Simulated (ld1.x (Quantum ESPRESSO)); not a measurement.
# How the radius of the model core shapes a PAW potential for In

One potential is built and tested. Then the radius of the model core is changed, to learn what it costs or gains.

Program: ld1.x (Quantum ESPRESSO) 7.5. Reference atom: PBEsol, scalar-relativistic, spherical and spin-unpolarised. All values are calculated.

### 1 The atom and the settings

Typed settings, in words:

- element: indium (In, Z = 49)
- type: PAW
- frozen core: [Kr]
- valence charge: 13
- reference configuration: 4d10 5s2 5p1
- partial waves: 5s (bound): rcut 2.15, rcutus 2.40 bohr; 5s channel at 0.05 Ry: rcut 2.15, rcutus 2.40 bohr; 5p (bound): rcut 2.80, rcutus 3.20 bohr; 5p channel at 1.25 Ry: rcut 2.80, rcutus 3.20 bohr; 4d (bound): rcut 1.40, rcutus 1.55 bohr; 4d channel at 0.1 Ry: rcut 1.40, rcutus 1.55 bohr
- local potential: all-electron potential smoothed inside 1.95 bohr (lloc = -1)
- core correction: Bessel-smoothed model core inside 0.78 bohr
- augmentation charge: PSQ, inside the norm-conserving radii

### 2 The first potential

In.in

```
 &input
   title='In', zed=49., rel=1, dft='PBESOL', iswitch=3,
   config='[Kr] 4d10 5s2 5p1',
   nld=3, rlderiv=3.50, eminld=-3.0, emaxld=5.0, deld=0.02
 /
 &inputp
   pseudotype=3, lpaw=.true., tm=.true., lloc=-1, rcloc=1.95,
   nlcc=.true., new_core_ps=.true., rcore=0.78,
   which_augfun='PSQ', rmatch_augfun_nc=.true.,
   file_pseudopw='In.UPF', file_wfcaegen='ae.wfc', file_wfcncgen='nc.wfc', file_beta='beta', file_chi='chi', file_wfcusgen='us.wfc'
 /
6
5S  1  0   2.00   0.00  2.15  2.40  0.0
5S  1  0   0.00   0.05  2.15  2.40  0.0
5P  2  1   1.00   0.00  2.80  3.20  0.0
5P  2  1   0.00   1.25  2.80  3.20  0.0
4D  3  2  10.00   0.00  1.40  1.55  0.0
4D  3  2   0.00   0.10  1.40  1.55  0.0
 &test
   configts(1)='4d10 5s2 5p1'
 /
```

The run is started by

```sh
$ ld1.x < In.in > In.out
```

Output in In.out (without the banner and most projector matrices):

```text
     Program LD1 v.7.5
     --------------------------- All-electron run ----------------------------

     In
     scalar relativistic calculation

     atomic number is 49.00
     dft =PBESOL   lsd =0 sic =0 latt =0  beta=0.20 tr2=1.0E-14
     Exchange-correlation= PBESOL
                           (   1   4  10   8   0   0   0)
     mesh =1241 r(mesh) = 100.30140 a.u. xmin = -7.00 dx = 0.01250
     1 Ry =  13.60569312 eV, c = 137.03599908

     n l     nl                  e(Ry)          e(Ha)          e(eV)
     1 0     1S 1( 2.00)     -2038.8152     -1019.4076    -27739.4935
     2 0     2S 1( 2.00)      -305.2883      -152.6441     -4153.6584
     2 1     2P 1( 6.00)      -274.0597      -137.0298     -3728.7720
     3 0     3S 1( 2.00)       -57.9122       -28.9561      -787.9358
     3 1     3P 1( 6.00)       -47.6874       -23.8437      -648.8199
     4 0     4S 1( 2.00)        -8.7835        -4.3917      -119.5056
     4 1     4P 1( 6.00)        -5.7343        -2.8671       -78.0186
     3 2     3D 1(10.00)       -31.8022       -15.9011      -432.6907
     4 2     4D 1(10.00)        -1.3664        -0.6832       -18.5910
     5 0     5S 1( 2.00)        -0.6067        -0.3034        -8.2552
     5 1     5P 1( 1.00)        -0.1851        -0.0926        -2.5184

     final scf error:  8.1E-15 reached in  27 iterations

     Etot =  -11757.921599 Ry,   -5878.960800 Ha, -159974.673041 eV

     Ekin =   12254.582321 Ry,    6127.291161 Ha,  166732.086414 eV
     Encl =  -28435.918271 Ry,  -14217.959136 Ha, -386890.377672 eV
     Eh   =    4736.999629 Ry,    2368.499814 Ha,   64450.163273 eV
     Exc  =    -313.585278 Ry,    -156.792639 Ha,   -4266.545055 eV

     normalization and overlap integrals

     s(1S/1S) =  1.000000  <r> =   0.0297  <r2> =    0.0012  r(max) =   0.0192
     s(2S/2S) =  1.000000  <r> =   0.1286  <r2> =    0.0195  r(max) =   0.1090
     s(2P/2P) =  1.000000  <r> =   0.1122  <r2> =    0.0154  r(max) =   0.0870
     s(3S/3S) =  1.000000  <r> =   0.3488  <r2> =    0.1392  r(max) =   0.3153
     s(3P/3P) =  1.000000  <r> =   0.3473  <r2> =    0.1400  r(max) =   0.3075
     s(4S/4S) =  1.000000  <r> =   0.8479  <r2> =    0.8144  r(max) =   0.7658
     s(4P/4P) =  1.000000  <r> =   0.9219  <r2> =    0.9730  r(max) =   0.8152
     s(3D/3D) =  1.000000  <r> =   0.3245  <r2> =    0.1251  r(max) =   0.2581
     s(4D/4D) =  1.000000  <r> =   1.1839  <r2> =    1.6866  r(max) =   0.9354
     s(5S/5S) =  1.000000  <r> =   2.6031  <r2> =    7.7877  r(max) =   2.1612
     s(5P/5P) =  1.000000  <r> =   3.7012  <r2> =   16.2566  r(max) =   2.8453

     ------------------------ End of All-electron run ------------------------

     --------------------- Generating PAW atomic setup --------------------

      Generating local potential from pseudized AE potential:
      Matching radius rcloc =   1.9500

      Local pseudo, rcloc= 1.931 Estimated cut-off energy=     6.70 Ry

      Computing core charge for nlcc:

       r > 0.79 : true rho core
      Core charge pseudized with two Bessel functions
      Integrated core pseudo-charge :  11.41
      Wfc-us  5S rcutus= 2.419  Estimated cut-off energy=     7.90 Ry
      Wfc-us  5S rcutus= 2.419  Estimated cut-off energy=     9.20 Ry
      Wfc-us  5P rcutus= 3.184  Estimated cut-off energy=     7.51 Ry
      Wfc-us  5P rcutus= 3.184  Estimated cut-off energy=    13.28 Ry
      Wfc-us  4D rcutus= 1.542  Estimated cut-off energy=    49.35 Ry
      Wfc-us  4D rcutus= 1.542  Estimated cut-off energy=    62.82 Ry

     Required augmentation: PSQ   radius:    3.200000

     Q pseudized with Bessel functions
     Expected ecutrho=     231.3372 due to l1=  2   l2=  2

     Estimated PAW energy = -405.192023 Ryd

     The PAW screened D coefficients
     1.74425     1.42940     0.00000     0.00000     0.00000     0.00000
     1.42940     1.17422     0.00000     0.00000     0.00000     0.00000
     0.00000     0.00000     0.37375     0.48569     0.00000     0.00000
     0.00000     0.00000     0.48569     0.64888     0.00000     0.00000
     0.00000     0.00000     0.00000     0.00000    -2.84230    -1.71185
     0.00000     0.00000     0.00000     0.00000    -1.71185    -1.05075

     The PAW descreened D coefficients (US)
     0.56732     0.39419     0.00000     0.00000     0.00000     0.00000
     0.39419     0.27202     0.00000     0.00000     0.00000     0.00000
     0.00000     0.00000     0.09100    -0.01828     0.00000     0.00000
     0.00000     0.00000    -0.01828    -0.23475     0.00000     0.00000
     0.00000     0.00000     0.00000     0.00000    -0.48540    -0.22530
     0.00000     0.00000     0.00000     0.00000    -0.22530    -0.04290

     ------------------- End of pseudopotential generation -------------------

     [... the all-electron block is printed once more ...]


     Computing logarithmic derivative in   3.49715
     Computing logarithmic derivative in   3.49715
     Computing the partial wave expansion
     R is outside the sphere for l=    0 j= 0.00
     R is outside the sphere for l=    0 j= 0.00
     R is outside the sphere for l=    1 j= 0.00
     R is outside the sphere for l=    1 j= 0.00
     R is outside the sphere for l=    2 j= 0.00
     R is outside the sphere for l=    2 j= 0.00

     ---------------------- Testing the pseudopotential ----------------------

     In
     scalar relativistic calculation

     atomic number is 49.00   valence charge is 13.00
     dft = SLA  PW   PSX  PSC   lsd =0 sic =0 latt =0  beta=0.20 tr2=1.0E-14
     mesh =1241 r(mesh) = 100.30140 xmin = -7.00 dx = 0.01250

     n l     nl             e AE (Ry)        e PS (Ry)    De AE-PS (Ry)
     3 2     4D   1(10.00)       -1.36641       -1.36642        0.00001
     1 0     5S   1( 2.00)       -0.60675       -0.60675        0.00000
     2 1     5P   1( 1.00)       -0.18510       -0.18510        0.00000

     eps = 9.9E-15  iter =  3

     Etot =  -11757.921599 Ry,   -5878.960800 Ha, -159974.673041 eV
     Etotps =  -405.192045 Ry,    -202.596022 Ha,   -5512.918616 eV

     Ekin =     220.856969 Ry,     110.428485 Ha,    3004.912151 eV
     Encl =    -415.725010 Ry,    -207.862505 Ha,   -5656.226910 eV
     Ehrt =     103.261264 Ry,      51.630632 Ha,    1404.941064 eV
     Ecxc =    -313.585268 Ry,    -156.792634 Ha,   -4266.544921 eV
     (Ecc =     -22.052678 Ry,     -11.026339 Ha,    -300.041968 eV)

     ---------------------- End of pseudopotential test ----------------------
```

Wall time 1.5 s (1 thread, shared host). This counts the later configuration tests of the new file too.

Partial waves on a coarse radial grid (AE all-electron, PS pseudo):

```
r (bohr)    5s AE   5s PS
   0.160   0.0391  0.0867
   0.320   0.1585  0.1720
   0.480  -0.1599  0.2545
   0.640  -0.3224  0.3328
   0.800  -0.2610  0.4057
   0.960  -0.0819  0.4722
   1.120   0.1241  0.5313
   1.280   0.3095  0.5823
   1.440   0.4570  0.6246
   1.600   0.5643  0.6576
   1.760   0.6354  0.6812
   1.920   0.6765  0.6952
   2.080   0.6941  0.6995
   2.240   0.6935  0.6942
   2.400   0.6795  0.6795
   2.560   0.6559  0.6559
   2.720   0.6256  0.6256
   2.880   0.5911  0.5911
   3.040   0.5541  0.5541
   3.200   0.5160  0.5160
   3.360   0.4778  0.4778
   3.520   0.4403  0.4403
   3.680   0.4041  0.4041
   3.840   0.3695  0.3695
   4.000   0.3369  0.3369
   4.160   0.3062  0.3062
```

### 3 Configuration tests

In.test.in

```
 &input
   title='In', zed=49., rel=1, dft='PBESOL', iswitch=2,
   config='[Kr] 4d10 5s2 5p1'
 /
 &test
   file_pseudo='In.UPF', nconf=8,
   configts(1)='4d10 5s2 5p1',
   configts(2)='4d10 5s2 5p0',
   configts(3)='4d10 5s1 5p0',
   configts(4)='4d10 5s0 5p0',
   configts(5)='4d10 5s1 5p1',
   configts(6)='4d9 5s2 5p1',
   configts(7)='4d9 5s0 5p0',
   configts(8)='4d10 5s2 5p0.5'
 /
```

The run is started by

```sh
$ ld1.x < In.test.in > In.test.out
```

In.test.out, the pseudopotential blocks:

```text
     ---------------------- Testing the pseudopotential ----------------------

     In
     scalar relativistic calculation

     atomic number is 49.00   valence charge is 13.00
     dft =SLA  PW   PSX  PSC   lsd =0 sic =0 latt =0  beta=0.20 tr2=1.0E-14
     mesh =1241 r(mesh) = 100.30140 xmin = -7.00 dx = 0.01250

     n l     nl             e AE (Ry)        e PS (Ry)    De AE-PS (Ry)
     3 2     4D   1(10.00)       -1.36641       -1.36642        0.00001
     1 0     5S   1( 2.00)       -0.60675       -0.60675        0.00000
     2 1     5P   1( 1.00)       -0.18510       -0.18510        0.00000

     eps = 1.0E-14  iter =  3

     Etot =  -11757.921599 Ry,   -5878.960800 Ha, -159974.673041 eV
     Etotps =  -405.192045 Ry,    -202.596022 Ha,   -5512.918616 eV

     Ekin =     220.856969 Ry,     110.428485 Ha,    3004.912151 eV
     Encl =    -415.725010 Ry,    -207.862505 Ha,   -5656.226910 eV
     Ehrt =     103.261264 Ry,      51.630632 Ha,    1404.941064 eV
     Ecxc =    -313.585268 Ry,    -156.792634 Ha,   -4266.544921 eV
     (Ecc =     -22.052678 Ry,     -11.026339 Ha,    -300.041968 eV)

     ---------------------- End of pseudopotential test ----------------------

     ---------------------- Testing the pseudopotential ----------------------

     In
     scalar relativistic calculation

     atomic number is 49.00   valence charge is 13.00
     dft =SLA  PW   PSX  PSC   lsd =0 sic =0 latt =0  beta=0.20 tr2=1.0E-14
     mesh =1241 r(mesh) = 100.30140 xmin = -7.00 dx = 0.01250

     n l     nl             e AE (Ry)        e PS (Ry)    De AE-PS (Ry)
     3 2     4D   1(10.00)       -1.91630       -1.91633        0.00003
     1 0     5S   1( 2.00)       -1.10129       -1.10130        0.00000
     2 1     5P   1( 0.00)       -0.61861       -0.61863        0.00002

     eps = 4.5E-15  iter = 13

     Etot =  -11757.527606 Ry,   -5878.763803 Ha, -159969.312486 eV
     Etotps =  -404.797942 Ry,    -202.398971 Ha,   -5507.556575 eV
     dEtot_ae =       0.393994 Ry
     dEtot_ps =       0.394103 Ry,   Delta E=      -0.000109 Ry

     Ekin =     220.525318 Ry,     110.262659 Ha,    3000.399798 eV
     Encl =    -408.528825 Ry,    -204.264412 Ha,   -5558.317819 eV
     Ehrt =      96.452217 Ry,      48.226109 Ha,    1312.299270 eV
     Ecxc =    -313.246652 Ry,    -156.623326 Ha,   -4261.937824 eV
     (Ecc =     -22.052678 Ry,     -11.026339 Ha,    -300.041968 eV)

     ---------------------- End of pseudopotential test ----------------------

     ---------------------- Testing the pseudopotential ----------------------

     In
     scalar relativistic calculation

     atomic number is 49.00   valence charge is 13.00
     dft =SLA  PW   PSX  PSC   lsd =0 sic =0 latt =0  beta=0.20 tr2=1.0E-14
     mesh =1241 r(mesh) = 100.30140 xmin = -7.00 dx = 0.01250

     n l     nl             e AE (Ry)        e PS (Ry)    De AE-PS (Ry)
     3 2     4D   1(10.00)       -2.68521       -2.68633        0.00112
     1 0     5S   1( 1.00)       -1.74067       -1.74096        0.00028
     2 1     5P   1( 0.00)       -1.18630       -1.18646        0.00016

     eps = 9.5E-15  iter =  9

     Etot =  -11756.110718 Ry,   -5878.055359 Ha, -159950.034744 eV
     Etotps =  -403.380702 Ry,    -201.690351 Ha,   -5488.274041 eV
     dEtot_ae =       1.810881 Ry
     dEtot_ps =       1.811343 Ry,   Delta E=      -0.000461 Ry

     Ekin =     219.086120 Ry,     109.543060 Ha,    2980.818521 eV
     Encl =    -397.383700 Ry,    -198.691850 Ha,   -5406.680671 eV
     Ehrt =      87.620742 Ry,      43.810371 Ha,    1192.140921 eV
     Ecxc =    -312.703864 Ry,    -156.351932 Ha,   -4254.552812 eV
     (Ecc =     -22.052678 Ry,     -11.026339 Ha,    -300.041968 eV)

     ---------------------- End of pseudopotential test ----------------------

     ---------------------- Testing the pseudopotential ----------------------

     In
     scalar relativistic calculation

     atomic number is 49.00   valence charge is 13.00
     dft =SLA  PW   PSX  PSC   lsd =0 sic =0 latt =0  beta=0.20 tr2=1.0E-14
     mesh =1241 r(mesh) = 100.30140 xmin = -7.00 dx = 0.01250

     n l     nl             e AE (Ry)        e PS (Ry)    De AE-PS (Ry)
     3 2     4D   1(10.00)       -3.51844       -3.52123        0.00279
     1 0     5S   1( 0.00)       -2.42095       -2.42233        0.00139
     2 1     5P   1( 0.00)       -1.79888       -1.79979        0.00090

     eps = 1.1E-16  iter =  7

     Etot =  -11754.033226 Ry,   -5877.016613 Ha, -159921.769025 eV
     Etotps =  -401.302103 Ry,    -200.651051 Ha,   -5459.993258 eV
     dEtot_ae =       3.888373 Ry
     dEtot_ps =       3.889942 Ry,   Delta E=      -0.001569 Ry

     Ekin =     216.860978 Ry,     108.430489 Ha,    2950.543913 eV
     Encl =    -384.783774 Ry,    -192.391887 Ha,   -5235.249945 eV
     Ehrt =      78.765594 Ry,      39.382797 Ha,    1071.660504 eV
     Ecxc =    -312.144901 Ry,    -156.072450 Ha,   -4246.947730 eV
     (Ecc =     -22.052678 Ry,     -11.026339 Ha,    -300.041968 eV)

     ---------------------- End of pseudopotential test ----------------------

     ---------------------- Testing the pseudopotential ----------------------

     In
     scalar relativistic calculation

     atomic number is 49.00   valence charge is 13.00
     dft =SLA  PW   PSX  PSC   lsd =0 sic =0 latt =0  beta=0.20 tr2=1.0E-14
     mesh =1241 r(mesh) = 100.30140 xmin = -7.00 dx = 0.01250

     n l     nl             e AE (Ry)        e PS (Ry)    De AE-PS (Ry)
     3 2     4D   1(10.00)       -2.03110       -2.03170        0.00060
     1 0     5S   1( 1.00)       -1.17404       -1.17414        0.00009
     2 1     5P   1( 1.00)       -0.67864       -0.67866        0.00002

     eps = 8.3E-15  iter = 11

     Etot =  -11757.038556 Ry,   -5878.519278 Ha, -159962.658626 eV
     Etotps =  -404.308821 Ry,    -202.154410 Ha,   -5500.901739 eV
     dEtot_ae =       0.883043 Ry
     dEtot_ps =       0.883224 Ry,   Delta E=      -0.000181 Ry

     Ekin =     220.026915 Ry,     110.013458 Ha,    2993.618690 eV
     Encl =    -406.343183 Ry,    -203.171592 Ha,   -5528.580652 eV
     Ehrt =      95.114524 Ry,      47.557262 Ha,    1294.099031 eV
     Ecxc =    -313.107077 Ry,    -156.553539 Ha,   -4260.038807 eV
     (Ecc =     -22.052678 Ry,     -11.026339 Ha,    -300.041968 eV)

     ---------------------- End of pseudopotential test ----------------------

     ---------------------- Testing the pseudopotential ----------------------

     In
     scalar relativistic calculation

     atomic number is 49.00   valence charge is 13.00
     dft =SLA  PW   PSX  PSC   lsd =0 sic =0 latt =0  beta=0.20 tr2=1.0E-14
     mesh =1241 r(mesh) = 100.30140 xmin = -7.00 dx = 0.01250

     n l     nl             e AE (Ry)        e PS (Ry)    De AE-PS (Ry)
     3 2     4D   1( 9.00)       -2.35158       -2.34533       -0.00625  !
     1 0     5S   1( 2.00)       -1.28377       -1.28660        0.00283
     2 1     5P   1( 1.00)       -0.74677       -0.74741        0.00064

     eps = 6.5E-15  iter = 20

     Etot =  -11756.077474 Ry,   -5878.038737 Ha, -159949.582443 eV
     Etotps =  -403.347621 Ry,    -201.673811 Ha,   -5487.823960 eV
     dEtot_ae =       1.844125 Ry
     dEtot_ps =       1.844423 Ry,   Delta E=      -0.000298 Ry

     Ekin =     216.912184 Ry,     108.456092 Ha,    2951.240610 eV
     Encl =    -399.667058 Ry,    -199.833529 Ha,   -5437.747342 eV
     Ehrt =      91.822451 Ry,      45.911225 Ha,    1249.308088 eV
     Ecxc =    -312.415198 Ry,    -156.207599 Ha,   -4250.625316 eV
     (Ecc =     -22.052678 Ry,     -11.026339 Ha,    -300.041968 eV)

     ---------------------- End of pseudopotential test ----------------------

     ---------------------- Testing the pseudopotential ----------------------

     In
     scalar relativistic calculation

     atomic number is 49.00   valence charge is 13.00
     dft =SLA  PW   PSX  PSC   lsd =0 sic =0 latt =0  beta=0.20 tr2=1.0E-14
     mesh =1241 r(mesh) = 100.30140 xmin = -7.00 dx = 0.01250

     n l     nl             e AE (Ry)        e PS (Ry)    De AE-PS (Ry)
     3 2     4D   1( 9.00)       -4.78372       -4.81268        0.02896  !
     1 0     5S   1( 0.00)       -3.31660       -3.32751        0.01092  !
     2 1     5P   1( 0.00)       -2.60200       -2.61385        0.01186  !

     eps = 9.2E-16  iter =  7

     Etot =  -11749.890334 Ry,   -5874.945167 Ha, -159865.402118 eV
     Etotps =  -397.143770 Ry,    -198.571885 Ha,   -5403.416264 eV
     dEtot_ae =       8.031265 Ry
     dEtot_ps =       8.048274 Ry,   Delta E=      -0.017010 Ry

     Ekin =     208.562570 Ry,     104.281285 Ha,    2837.638331 eV
     Encl =    -361.359492 Ry,    -180.679746 Ha,   -4916.546350 eV
     Ehrt =      66.223254 Ry,      33.111627 Ha,     901.013277 eV
     Ecxc =    -310.570103 Ry,    -155.285052 Ha,   -4225.521521 eV
     (Ecc =     -22.052678 Ry,     -11.026339 Ha,    -300.041968 eV)

     ---------------------- End of pseudopotential test ----------------------

     ---------------------- Testing the pseudopotential ----------------------

     In
     scalar relativistic calculation

     atomic number is 49.00   valence charge is 13.00
     dft =SLA  PW   PSX  PSC   lsd =0 sic =0 latt =0  beta=0.20 tr2=1.0E-14
     mesh =1241 r(mesh) = 100.30140 xmin = -7.00 dx = 0.01250

     n l     nl             e AE (Ry)        e PS (Ry)    De AE-PS (Ry)
     3 2     4D   1(10.00)       -1.62408       -1.62407       -0.00000
     1 0     5S   1( 2.00)       -0.84173       -0.84173       -0.00000
     2 1     5P   1( 0.50)       -0.39024       -0.39024       -0.00000

     eps = 5.8E-16  iter =  8

     Etot =  -11757.778948 Ry,   -5878.889474 Ha, -159972.732176 eV
     Etotps =  -405.049353 Ry,    -202.524676 Ha,   -5510.977191 eV
     dEtot_ae =       0.142651 Ry
     dEtot_ps =       0.142692 Ry,   Delta E=      -0.000041 Ry

     Ekin =     220.748476 Ry,     110.374238 Ha,    3003.436019 eV
     Encl =    -412.380811 Ry,    -206.190406 Ha,   -5610.726765 eV
     Ehrt =     100.009714 Ry,      50.004857 Ha,    1360.701479 eV
     Ecxc =    -313.426731 Ry,    -156.713366 Ha,   -4264.387923 eV
     (Ecc =     -22.052678 Ry,     -11.026339 Ha,    -300.041968 eV)

     ---------------------- End of pseudopotential test ----------------------
```

Excitation and ionisation energies from 4d10 5s2 5p1, with the error of the potential.

```csv
valence configuration,charge,ΔE all-electron (eV),error AE − PS (meV)
4d10 5s2 5p0,+1,5.361,-1.5
4d10 5s1 5p0,+2,24.638,-6.3
4d10 5s0 5p0,+3,52.904,-21
4d10 5s1 5p1,+1,12.014,-2.5
4d9 5s2 5p1,+1,25.091,-4.1
4d9 5s0 5p0,+4,109.271,-231
4d10 5s2 5p0.5,+0.5,1.941,-0.6
```

### 4 Logarithmic derivatives

Taken from the files of the generation run. The phase is arctan(r·u′/u) with u = r·R, unwrapped, with energies in Ry. A pole is an energy at which the radial function vanishes at the test radius. The pseudo phase is shifted by a multiple of π to meet the all-electron one at the reference energy. Levels narrower than the energy grid can be missing from the poles. The last column is the largest difference on the grid between −1 and +1 Ry.

```tsv
channel	radius (bohr)	reference (Ry)	poles AE	poles PS	window around the reference with phases within 0.05 rad (Ry)	largest difference near zero (rad)
s	3.50	-0.61	-0.20, 3.93	-0.20, 1.46, 3.98	below 1.3	0.001
p	3.50	-0.19	0.60, 4.91	0.60, 3.95	below 2.3	0.000
d	3.50	-1.37	-1.35, 2.04	-1.35, 2.04	the whole range	0.000
```

Phases (rad) along the scan:

```
E (Ry)    s AE    s PS    p AE    p PS
 -3.00   1.386   1.386   1.394   1.394
 -2.52   1.362   1.362   1.375   1.374
 -2.04   1.325   1.325   1.347   1.347
 -1.56   1.255   1.255   1.303   1.303
 -1.08   1.020   1.020   1.216   1.216
 -0.60  -1.087  -1.087   0.944   0.943
 -0.12  -1.607  -1.607  -0.794  -0.794
  0.36  -1.749  -1.749  -1.477  -1.477
  0.84  -1.906  -1.907  -1.636  -1.636
  1.32  -2.332  -2.387  -1.748  -1.748
  1.80  -3.835  -6.901  -1.917  -1.919
  2.28  -4.413  -7.542  -2.510  -2.567
  2.76  -4.571  -7.706  -4.081  -4.178
  3.24  -4.646  -7.783  -4.469  -4.528
  3.72  -4.695  -7.832  -4.590  -4.659
  4.20  -4.733  -7.871  -4.653  -4.791
  4.68  -4.769  -7.906  -4.696  -6.906
```

(Continued in part 2 of 2.)
